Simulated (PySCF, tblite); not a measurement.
# C5H11AsSi: geometry, infrared bands and NMR shifts

What infrared bands and NMR shifts should C5H11AsSi (`C=C1CC[C@@H]1[AsH][SiH3]`) show?

Programs: tblite 0.8.0 and PySCF 2.14.0, with density-fitted response routines of our own. Each step states its level of theory. These are calculated values for one molecule in the gas phase, unless marked as measured. Atoms are numbered from 0 throughout.

## (1) Starting geometry

18 atoms, charge 0, multiplicity 1; geometry from: force field or distance geometry start.

Bonds of the start (Å): C0–C1 1.32, C1–C2 1.49, C2–C3 1.51, C3–C4 1.53, C4–As5 1.98, As5–Si6 2.33, C4–C1 1.50, C0–H7 1.09, C0–H8 1.10, C2–H9 1.10, C2–H10 1.10, C3–H11 1.09, C3–H12 1.14, C4–H13 1.09, As5–H14 1.57, Si6–H15 1.48, Si6–H16 1.45, Si6–H17 1.47.

## (2) Optimising the geometry with GFN2-xTB

The job: settings as JSON, then the geometry in Å.

```
{"job": {"kind": "relax", "xc": "GFN2-xTB", "basis": "xTB"}, "charge": 0, "multiplicity": 1}
C     -2.594100    -1.321200    -0.403600
C     -1.611000    -0.544300     0.015900
C     -1.503100     0.853700     0.516300
C     -0.366000     0.361800     1.384200
C     -0.135700    -0.641000     0.254700
As     0.949900     0.276500    -1.122000
Si     3.180300     0.144300    -0.444400
H     -3.619400    -0.964300    -0.456600
H     -2.328400    -2.342300    -0.697500
H     -1.172500     1.532600    -0.287900
H     -2.378200     1.210500     1.088300
H      0.484600     1.028800     1.481300
H     -0.703000    -0.127900     2.352400
H      0.262500    -1.611100     0.553100
H      0.633300     1.814100    -1.218300
H      3.711700     1.519800    -0.303500
H      3.975300    -0.635200    -1.373200
H      3.205000    -0.548300     0.854800
```

The run is started by

```bash
$ OMP_NUM_THREADS=1 python probes_run.py task.json out
```

One launch serves the whole session: the jobs run in the order shown.

Log:

```text
step      E/eV     max force
  0    -553.01979    2.498
  1    -553.26510    1.942
  2    -553.51620    1.033
  3    -553.63839    1.173
  4    -553.71607    0.956
  5    -553.77893    0.753
  6    -553.83609    0.485
  7    -553.86550    0.591
  8    -553.89901    0.481
  9    -553.91486    0.294
 10    -553.92828    0.287
 11    -553.93831    0.324
 12    -553.94834    0.299
 13    -553.95752    0.254
 14    -553.96690    0.240
 15    -553.97550    0.212
 16    -553.98279    0.219
 17    -553.98893    0.181
 18    -553.99535    0.205
 19    -554.00304    0.243
 20    -554.01232    0.278
 21    -554.02261    0.266
 22    -554.03193    0.195
 23    -554.03978    0.208
 24    -554.04619    0.181
 25    -554.05083    0.158
 26    -554.05590    0.185
 27    -554.06299    0.201
 28    -554.07122    0.191
 29    -554.07761    0.167
 30    -554.08166    0.134
 31    -554.08555    0.143
 32    -554.08984    0.133
 33    -554.09448    0.153
 34    -554.09876    0.200
 35    -554.10266    0.267
 36    -554.10644    0.221
 37    -554.11045    0.144
 38    -554.11220    0.115
 39    -554.11414    0.114
 40    -554.11562    0.107
 41    -554.11749    0.098
 42    -554.11909    0.097
 43    -554.12016    0.073
 44    -554.12078    0.047
 45    -554.12120    0.051
 46    -554.12167    0.052
 47    -554.12208    0.053
 48    -554.12238    0.040
 49    -554.12258    0.030
 50    -554.12275    0.029
 51    -554.12295    0.036
 52    -554.12317    0.038
 53    -554.12340    0.036
 54    -554.12361    0.034
 55    -554.12384    0.034
 56    -554.12406    0.035
 57    -554.12427    0.037
 58    -554.12444    0.029
 59    -554.12459    0.033
 60    -554.12475    0.030
 61    -554.12494    0.033
 62    -554.12516    0.043
 63    -554.12543    0.041
 64    -554.12576    0.045
 65    -554.12616    0.049
 66    -554.12657    0.050
 67    -554.12714    0.046
 68    -554.12770    0.053
 69    -554.12812    0.053
 70    -554.12832    0.059
 71    -554.12865    0.039
 72    -554.12892    0.034
 73    -554.12924    0.047
 74    -554.12949    0.032
 75    -554.12968    0.028
 76    -554.12980    0.027
 77    -554.12998    0.027
 78    -554.13014    0.029
 79    -554.13033    0.028
 80    -554.13045    0.021
 81    -554.13054    0.016
 82    -554.13061    0.023
 83    -554.13070    0.028
 84    -554.13078    0.021
 85    -554.13083    0.015
 86    -554.13087    0.015
 87    -554.13091    0.016
 88    -554.13098    0.026
 89    -554.13109    0.031
 90    -554.13123    0.033
 91    -554.13136    0.024
 92    -554.13145    0.024
 93    -554.13154    0.022
 94    -554.13162    0.019
 95    -554.13171    0.021
 96    -554.13179    0.014
 97    -554.13187    0.019
 98    -554.13197    0.025
 99    -554.13210    0.028
100    -554.13224    0.029
101    -554.13237    0.025
102    -554.13251    0.027
103    -554.13270    0.027
104    -554.13297    0.044
105    -554.13332    0.051
106    -554.13366    0.042
107    -554.13389    0.033
108    -554.13401    0.028
109    -554.13408    0.029
110    -554.13416    0.025
111    -554.13427    0.022
112    -554.13439    0.023
113    -554.13447    0.019
114    -554.13454    0.019
115    -554.13460    0.018
116    -554.13467    0.019
117    -554.13474    0.019
118    -554.13480    0.017
119    -554.13485    0.016
120    -554.13491    0.019
121    -554.13496    0.017
122    -554.13501    0.017
123    -554.13507    0.015
124    -554.13511    0.013
125    -554.13515    0.012
126    -554.13518    0.010
127    -554.13520    0.011
128    -554.13522    0.013
129    -554.13526    0.015
130    -554.13532    0.028
131    -554.13540    0.031
132    -554.13547    0.028
133    -554.13555    0.030
134    -554.13563    0.032
135    -554.13573    0.032
136    -554.13585    0.039
137    -554.13595    0.031
138    -554.13606    0.034
139    -554.13618    0.037
140    -554.13633    0.032
141    -554.13650    0.033
142    -554.13668    0.026
143    -554.13681    0.019
144    -554.13689    0.024
145    -554.13692    0.029
146    -554.13697    0.019
147    -554.13702    0.015
148    -554.13713    0.024
149    -554.13722    0.033
150    -554.13734    0.039
151    -554.13747    0.036
152    -554.13760    0.022
153    -554.13768    0.019
154    -554.13774    0.020
155    -554.13782    0.024
156    -554.13792    0.030
157    -554.13803    0.025
158    -554.13816    0.029
159    -554.13831    0.033
160    -554.13857    0.046
161    -554.13892    0.079
162    -554.13968    0.092
163    -554.14073    0.103
164    -554.14141    0.072
165    -554.14150    0.132
166    -554.14252    0.074
167    -554.14296    0.053
168    -554.14383    0.090
169    -554.14432    0.060
170    -554.14491    0.037
171    -554.14530    0.069
172    -554.14552    0.039
173    -554.14568    0.021
174    -554.14580    0.018
175    -554.14593    0.024
176    -554.14599    0.022
177    -554.14603    0.024
178    -554.14608    0.020
179    -554.14614    0.020
180    -554.14623    0.019
181    -554.14633    0.027
182    -554.14645    0.032
183    -554.14657    0.033
184    -554.14672    0.023
185    -554.14686    0.024
186    -554.14703    0.026
187    -554.14709    0.020
188    -554.14715    0.013
189    -554.14717    0.011
190    -554.14718    0.006
```

Step by step: (not every step is listed)

| step | energy from step 0 (eV) | largest force (eV/Å) |
| --- | --- | --- |
| 0 | 0.0000 | 2.4976 |
| 1 | -0.2453 | 1.9417 |
| 2 | -0.4964 | 1.0332 |
| 3 | -0.6186 | 1.1730 |
| 4 | -0.6963 | 0.9563 |
| 5 | -0.7591 | 0.7531 |
| 6 | -0.8163 | 0.4849 |
| 7 | -0.8457 | 0.5914 |
| 8 | -0.8792 | 0.4814 |
| 25 | -1.0310 | 0.1583 |
| 42 | -1.0993 | 0.0967 |
| 59 | -1.1048 | 0.0327 |
| 76 | -1.1100 | 0.0266 |
| 93 | -1.1118 | 0.0219 |
| 110 | -1.1144 | 0.0252 |
| 127 | -1.1154 | 0.0111 |
| 144 | -1.1171 | 0.0243 |
| 161 | -1.1191 | 0.0791 |
| 178 | -1.1263 | 0.0204 |
| 185 | -1.1271 | 0.0241 |
| 186 | -1.1272 | 0.0262 |
| 187 | -1.1273 | 0.0202 |
| 188 | -1.1274 | 0.0130 |
| 189 | -1.1274 | 0.0108 |
| 190 | -1.1274 | 0.0064 |

Distances of close pairs at the start and the end, largest changes first:

| bond | before (Å) | after (Å) | change (Å) |
| --- | --- | --- | --- |
| As5–H14 | 1.573 | 1.509 | -0.064 |
| C3–H12 | 1.136 | 1.089 | -0.047 |
| C2–C3 | 1.513 | 1.539 | +0.026 |
| Si6–H16 | 1.450 | 1.467 | +0.017 |
| C4–As5 | 1.979 | 1.996 | +0.017 |
| C0–H8 | 1.095 | 1.080 | -0.015 |
| C1–C2 | 1.489 | 1.504 | +0.015 |
| C3–C4 | 1.528 | 1.543 | +0.015 |

The next job starts from the end point, and lists it.

## (3) Harmonic vibrations with GFN2-xTB

The job: settings as JSON, then the geometry in Å.

```
{"job": {"kind": "ir", "xc": "GFN2-xTB", "basis": "xTB"}, "charge": 0, "multiplicity": 1}
C     -2.443044    -1.141841    -0.649131
C     -1.587727    -0.419089     0.045797
C     -1.698728     0.835762     0.866695
C     -0.184343     0.763277     1.128889
C     -0.110580    -0.531512     0.293725
As     1.018723    -0.560133    -1.351470
Si     3.032664    -0.105172    -0.279592
H     -3.488469    -0.888427    -0.710506
H     -2.119468    -2.022317    -1.184014
H     -2.029737     1.711977     0.308060
H     -2.321636     0.732664     1.755413
H      0.372648     1.603618     0.711539
H      0.088453     0.646403     2.177001
H      0.155431    -1.420459     0.878377
H      0.768410     0.889095    -1.690488
H      3.015708     1.037784     0.644595
H      4.091868     0.154533    -1.260958
H      3.431068    -1.279845     0.510131
```

Log:

```text
mode    cm-1     km/mol
  1      35.9      0.10
  2      56.8      0.08
  3      62.7      0.20
  4      94.8      0.13
  5     146.0      0.59
  6     245.1      2.29
  7     339.7      9.71
  8     362.6      2.48
  9     407.8      0.81
 10     426.0     37.39
 11     463.1     33.61
 12     504.3      3.59
 13     660.7     45.78
 14     669.1      5.63
 15     699.4      2.69
 16     744.9     19.95
 17     783.5    615.90
 18     792.8    156.56
 19     807.9     48.82
 20     815.7    136.26
 21     871.9     23.00
 22     925.2      1.84
 23     943.5      6.56
 24     982.1      9.42
 25    1022.6      3.03
 26    1045.7      0.57
 27    1074.8      6.59
 28    1138.0      4.82
 29    1176.3      0.16
 30    1189.4     14.26
 31    1214.3      6.40
 32    1230.0      0.59
 33    1257.1      5.20
 34    1399.4      0.97
 35    1450.4      0.76
 36    1476.5      2.03
 37    1762.5     46.51
 38    1863.0    650.48
 39    2190.2    411.99
 40    2193.3    208.90
 41    2218.1    337.03
 42    2875.2     55.44
 43    2960.6     10.79
 44    2976.8     53.78
 45    2987.4     36.02
 46    2996.7     55.06
 47    3068.8     25.46
 48    3109.4     46.76
```

The strongest bands and the atoms that carry them (share of the mass-weighted mode):

| cm⁻¹ | km/mol | atoms |
| --- | --- | --- |
| 784 | 615.9 | H17 39 %, H16 35 %, H15 16 % |
| 793 | 156.6 | H16 35 %, H17 33 %, H15 18 % |
| 816 | 136.3 | H15 54 %, H16 21 %, H17 21 % |
| 1863 | 650.5 | H14 99 % |
| 2190 | 412.0 | H17 73 %, H15 22 % |
| 2193 | 208.9 | H15 74 %, H17 23 % |
| 2218 | 337.0 | H16 96 % |
| 2875 | 55.4 | H13 93 % |

## (4) Shielding tensors: PBE0/pcSseg-1

The job, as its differences from that of step 3:

```diff
@@ -1,2 +1,2 @@
-{"job": {"kind": "ir", "xc": "GFN2-xTB", "basis": "xTB"}, "charge": 0, "multiplicity": 1}
+{"job": {"kind": "nmr", "xc": "PBE0", "basis": "pcSseg-1"}, "charge": 0, "multiplicity": 1}
 C     -2.443044    -1.141841    -0.649131
```

Method: GIAO PBE0/pcSseg-1 NMR shielding, non-relativistic, gas phase.

Log:

```text
coarse grid: 66840 points
cycle   1  E = -2721.5091280045  dE = -1.231e-01  |g| = 7.468e-01  |ddm| = 4.005e+00
cycle   2  E = -2721.5050827999  dE =  4.045e-03  |g| = 5.996e-01  |ddm| = 8.176e-01
cycle   3  E = -2721.5533538517  dE = -4.827e-02  |g| = 1.229e-01  |ddm| = 5.949e-01
cycle   4  E = -2721.5565888898  dE = -3.235e-03  |g| = 4.273e-02  |ddm| = 1.811e-01
cycle   5  E = -2721.5570314507  dE = -4.426e-04  |g| = 1.343e-02  |ddm| = 5.022e-02
cycle   6  E = -2721.5570782854  dE = -4.683e-05  |g| = 2.452e-03  |ddm| = 1.480e-02
cycle   7  E = -2721.5570796344  dE = -1.349e-06  |g| = 9.967e-04  |ddm| = 3.010e-03
final grid: 140136 points
cycle   8  E = -2721.5570971438  dE =  1.556e-07  |g| = 1.383e-03  |ddm| = 3.771e-03
cycle   9  E = -2721.5570965694  dE =  5.743e-07  |g| = 2.060e-03  |ddm| = 3.355e-03
cycle  10  E = -2721.5570976018  dE = -1.032e-06  |g| = 2.275e-04  |ddm| = 1.973e-03
cycle  11  E = -2721.5570976150  dE = -1.320e-08  |g| = 2.306e-05  |ddm| = 2.340e-04
cycle  12  E = -2721.5570976152  dE = -1.478e-10  |g| = 5.688e-06  |ddm| = 3.099e-05
converged SCF energy = -2721.5570976152

GIAO shielding tensors (ppm)
atom      isotropic    diamagn.    paramagn.     s11        s22        s33       span
  0 C       70.726     252.334    -181.608    -42.665     92.188    162.656    205.322
  1 C       25.082     262.154    -237.072    -85.837     22.128    138.956    224.793
  2 C      157.410     249.516     -92.105    144.375    154.350    173.507     29.132
  3 C      155.247     249.312     -94.065    126.507    157.964    181.269     54.762
  4 C      149.435     250.000    -100.565    136.911    150.032    161.361     24.450
  5 As    1642.244    2877.107   -1234.862   1339.761   1582.818   2004.155    664.394
  6 Si     439.868     879.778    -439.910    413.839    428.243    477.521     63.681
  7 H       26.367      29.142      -2.775     22.961     25.598     30.541      7.580
  8 H       26.255      31.461      -5.206     22.066     25.213     31.486      9.420
  9 H       28.730      29.955      -1.225     25.356     26.616     34.219      8.864
 10 H       28.869      29.333      -0.463     24.950     26.837     34.822      9.872
 11 H       29.630      32.100      -2.470     25.546     30.596     32.748      7.202
 12 H       28.999      31.010      -2.010     25.228     27.272     34.498      9.269
 13 H       28.624      32.948      -4.324     25.091     27.483     33.299      8.208
 14 H       29.003      30.800      -1.797     22.712     25.514     38.784     16.072
 15 H       27.569      28.742      -1.173     23.220     26.526     32.960      9.739
 16 H       27.813      28.170      -0.357     23.939     24.992     34.508     10.569
 17 H       27.882      28.778      -0.896     24.284     25.415     33.947      9.663
```

It took 90 s on 1 thread of Arm Neoverse N1, shared host; peak memory 0.9 GiB.

The references, computed at this level on geometries of the same kind, shield at (ppm): 1H TMS 31.72, 13C TMS 186.9, 29Si TMS 349.2, 75As AsH3 1989. Their shielding less the atom's gives the shift. The references are single molecules in the gas phase. Shifts against hydride references such as AlH4− lie on their own scale. Atoms listed in one row are averaged.

| atoms | environment | σ (ppm) | δ (ppm) |
| --- | --- | --- | --- |
| C1 | fully substituted alkene carbon | 25.1 | 161.8 |
| C0 | terminal =CH2 carbon | 70.7 | 116.2 |
| C4 | allylic sp3 CH bonded to As | 149.4 | 37.5 |
| C3 | sp3 CH2 in a ring | 155.2 | 31.7 |
| C2 | allylic sp3 CH2 | 157.4 | 29.5 |
| H8 | hydrogen on a terminal =CH2 carbon | 26.25 | 5.46 |
| H7 | hydrogen on a terminal =CH2 carbon | 26.37 | 5.35 |
| H15, H16, H17 | hydrogen on a silicon bonded to As | 27.75 | 3.96 |
| H13 | hydrogen on an allylic sp3 CH bonded to As | 28.62 | 3.09 |
| H9 | hydrogen on an allylic sp3 CH2 | 28.73 | 2.99 |
| H10 | hydrogen on an allylic sp3 CH2 | 28.87 | 2.85 |
| H12 | hydrogen on an sp3 CH2 in a ring | 29.00 | 2.72 |
| H14 | hydrogen on an arsenic bonded to C, Si | 29.00 | 2.71 |
| H11 | hydrogen on an sp3 CH2 in a ring | 29.63 | 2.09 |
| As5 | arsenic bonded to C, Si, H | 1642 | 346 |
| Si6 | silicon bonded to As, 3 H | 439.9 | -90.7 |

Charges from the same density, by scheme (e):

| atoms | Mulliken | IAO | Hirshfeld | ESP fit |
| --- | --- | --- | --- | --- |
| C0 | -0.05 | -0.35 | -0.12 | -0.54 |
| C1 | -0.29 | 0.03 | 0.00 | 0.03 |
| C2 | -0.12 | -0.28 | -0.07 | -0.10 |
| C3 | -0.14 | -0.26 | -0.07 | -0.28 |
| C4 | -0.41 | -0.29 | -0.07 | 0.26 |
| As5 | -0.13 | 0.11 | 0.09 | -0.28 |
| Si6 | 0.40 | 0.36 | 0.22 | 0.34 |

Mayer bond orders: C0–C1 2.00, C1–C2 1.03, C2–C3 1.06, C3–C4 0.98, C4–As5 0.95, As5–Si6 0.94, C4–C1 0.95.

Ring of atoms C1, C2, C3, C4: NICS(0) 3.0, NICS(1) -0.4, NICS(1)zz 3.1 ppm (means of both faces).

The fields below are evaluated on a grid from the run's orbitals.

Frontier orbitals at PBE0/pcSseg-1, with the share of their density that lies nearest to each atom:

| orbital | energy (eV) | lies on |
| --- | --- | --- |
| HOMO | -6.98 | As5 31 %; C0 21 %; C1 13 % |
| LUMO | -0.31 | C0, C1 about 18 % each; As5 17 %; C4 7 % |

ELF in a plane through or near 7 of the atoms.

Values, 10 rows by 14 columns:
```
0.00 0.00 0.00 0.00 0.00 0.00 0.00 0.00 0.00 0.00 0.00 0.00 0.00 0.00
0.00 0.00 0.00 0.00 0.00 0.00 0.00 0.00 0.00 0.00 0.00 0.00 0.00 0.00
0.00 0.00 0.00 0.01 0.02 0.00 0.03 0.07 0.02 0.19 0.04 0.00 0.00 0.00
0.00 0.00 0.02 0.98 0.99 0.02 0.46 0.53 0.55 0.97 0.81 0.00 0.00 0.00
0.00 0.00 0.05 0.91 0.99 0.17 0.26 0.67 0.57 0.63 0.05 0.00 0.00 0.00
0.00 0.03 0.57 0.07 0.72 0.76 0.65 0.33 0.29 0.57 0.27 0.30 0.00 0.00
0.00 0.03 0.72 0.58 0.55 0.61 0.21 0.41 0.30 0.46 0.98 0.98 0.00 0.00
0.00 0.00 0.04 0.03 0.15 0.81 0.86 0.37 0.44 0.99 0.24 0.13 0.00 0.00
0.00 0.00 0.00 0.00 0.04 0.60 0.83 0.15 0.05 0.91 0.04 0.00 0.00 0.00
0.00 0.00 0.00 0.00 0.00 0.00 0.00 0.00 0.00 0.00 0.00 0.00 0.00 0.00
```
The map spans 13.5 Å across and 9.9 Å up, centred on the molecule. Atoms in the plane (x, y in Å): C0 (2.4, -1.4), C1 (1.6, -0.4), C2 (1.7, 1.1), C3 (0.2, 1.3), Si6 (-3.0, -0.3), H8 (2.1, -2.4), H15 (-3.0, 1.1).

log10 of the density (e/Å³) in the same plane.

Ten even steps from ' ' (-4.0) to '@' (1.7):
```
                                                        
                                                        
                          ....                          
              ....  ....::::::::::::::::..              
          ..::::::::::::--====----------::..            
        ..::------------==++++++++++++++==::..          
      ..::--==++++==--==++**************==--..          
      ..--==++****++====**##@@########**==--..          
    ..::--==******++====++####**####**++==--..          
    ::::==++********++++++**##**####**++==--::..        
  ..::--==++**@@%%****++**########@@##**++==--::        
  ..::--++++**%%##********####**######****++==--..      
  ..::--==++++++******####****++**##%%####**==--..      
    ..::--======++++********++==++**####**++==::..      
    ....::------==++++****++====++**##**++==--::        
        ....::::--====++++==----==++++++----....        
            ....::----====----::--======::::            
                ..::::::::::......::::::..              
                    ........                            
                                                        
```
The map spans 13.5 Å across and 9.9 Å up, centred on the molecule. Atoms in the plane (x, y in Å): C0 (2.4, -1.4), C1 (1.6, -0.4), C2 (1.7, 1.1), C3 (0.2, 1.3), Si6 (-3.0, -0.3), H8 (2.1, -2.4), H15 (-3.0, 1.1).

On the surface of density 0.002 e/bohr³ the electrostatic potential runs from -0.72 V near As5 to 0.78 V near H13.

## (5) Outcome

| quantity | value |
| --- | --- |
| strongest single infrared mode (GFN2-xTB) | 1863 cm⁻¹, 650 km/mol |
| zero-point energy (GFN2-xTB) | 83.9 kcal/mol |
| 13C shifts against TMS (PBE0/pcSseg-1) | 161.8, 116.2, 37.5, 31.7, 29.5 ppm |
| 1H shifts against TMS (PBE0/pcSseg-1, means over atoms taken as alike) | 5.46, 5.35, 3.96, 3.09, 2.99, 2.85, 2.72, 2.71, 2.09 ppm |
| 75As shifts against AsH3 (PBE0/pcSseg-1) | 346 ppm |
| 29Si shifts against TMS (PBE0/pcSseg-1) | -90.7 ppm |
| surface potential, least and greatest | -0.72 V and 0.78 V |

Relaxing lowered the energy by 1.127 eV in 190 steps; the close pair that moved most is As5–H14, from 1.573 to 1.509 Å. All 48 modes are real, so the xTB geometry is a minimum. The strongest single mode, at 1863 cm⁻¹, moves mainly H14. Unscaled tight-binding wavenumbers are off by several per cent, some by more. Its intensities can rank the bands wrongly. C1 (fully substituted alkene carbon) lies farthest downfield among carbon, at 161.8 ppm; as expected for a trigonal carbon in a double bond. At PBE0/pcSseg-1: The largest span, 664 ppm, is at As5, where the paramagnetic term is -1235 ppm. At PBE0/pcSseg-1, counted by nearest atom on the grid, the HOMO lies on As5 31 %; C0 21 %, the LUMO on C0, C1 about 18 % each; As5 17 %. Spin-orbit coupling is left out, which matters for shieldings and couplings at and beside the heavy atoms.
